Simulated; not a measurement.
# HgPtW3: a trial structure relaxed

Where does HgPtW3 go from the start given, cubic perovskite type (Pm-3m, No. 221)?

Method: DFT PBE, scalar-relativistic, plane waves, PAW.

**1. The starting structure**

It takes space group Pm-3m (No. 221, cubic). The conventional cell has a = 4.375 Å, b = 4.375 Å, c = 4.375 Å, α = 90.00°, β = 90.00°, γ = 90.00°. Hg (site symmetry m-3m) is surrounded by 12 W at 3.09 Å. Pt (site symmetry m-3m) is surrounded by 6 W at 2.19 Å. Around W (site symmetry 4/mmm) lie 2 Pt at 2.19 Å.

Coordinates:

```xyz
5
Lattice="4.3747 0.0000 0.0000 0.0000 4.3747 0.0000 0.0000 0.0000 4.3747" Properties=species:S:1:pos:R:3 pbc="T T T"
Hg    0.0000    0.0000    0.0000
Pt    2.1873    2.1873    2.1873
W     0.0000    2.1873    2.1873
W     2.1873    0.0000    2.1873
W     2.1873    2.1873    0.0000
```

**2. Probe: one point at the start**

input.yaml reads:

```yaml
crystal:
  lattice:
    - [4.3746980749, 0.0, 0.0]
    - [0.0, 4.3746980749, 0.0]
    - [0.0, 0.0, 4.3746980749]
  atoms:
    - { symbol: Hg, position: [0.0, 0.0, 0.0] }
    - { symbol: Pt, position: [0.5, 0.5, 0.5] }
    - { symbol: W, position: [0.0, 0.5, 0.5] }
    - { symbol: W, position: [0.5, 0.0, 0.5] }
    - { symbol: W, position: [0.5, 0.5, 0.0] }
basis:
  ecutwfc: 420
kpoints:
  mp_grid: { grid: [4, 4, 4] }
hamiltonian:
  xc: pbe
scf:
  occupations: { method: gaussian, width: 0.1 }
  lower_state_search: "off"
output:
  forces: true
  stress: true
  eigenvalues: true
```

The run is started by

```
$ dft run input.yaml --threads 1 --pin off --max-ram 2560MiB --backend cpu --events-out ev --progress --plain --runs-dir out
```

Standard output (excerpt; [...] marks lines left out):

```text
[...]
SCF converged after 7 iterations
Free energy (F): -57475.571474 eV
[...]
E sigma→0 (E₀):  -57475.557235 eV
Entropy (-TS):   -0.028478 eV (-5.696 meV/atom)
Fermi energy:    21.954823 eV
[...]
--- Forces (eV/Å), atoms counted from 1 ---
  atom   1  Hg     0.00000000    -0.00000000     0.00000000
  atom   2  Pt     0.00000000    -0.00000000    -0.00000000
  atom   3  W      0.00000000    -0.00000000     0.00000000
  atom   4  W      0.00000000    -0.00000000     0.00000000
  atom   5  W      0.00000000    -0.00000000     0.00000000
[...]
--- Stress (GPa, compression-positive) ---
       76.937832      -0.000000       0.000000
        0.000000      76.937832      -0.000000
        0.000000       0.000000      76.937832
  P = ⅓ Tr σ = 76.9378 GPa (769.378 kbar)
--- Band table (eV; the first three rows and the last of 10) ---
[...]
```

It took 2.9 s on 1 thread of Arm Neoverse V1, shared host; peak memory 0.35 GiB.

Read-out: pressure 76.9 GPa, largest force 0.00 eV/Å, gap on this mesh none (metal). Stress or forces are large, so a loose relaxation on a coarse mesh comes first.

[end of part 1 of 3]
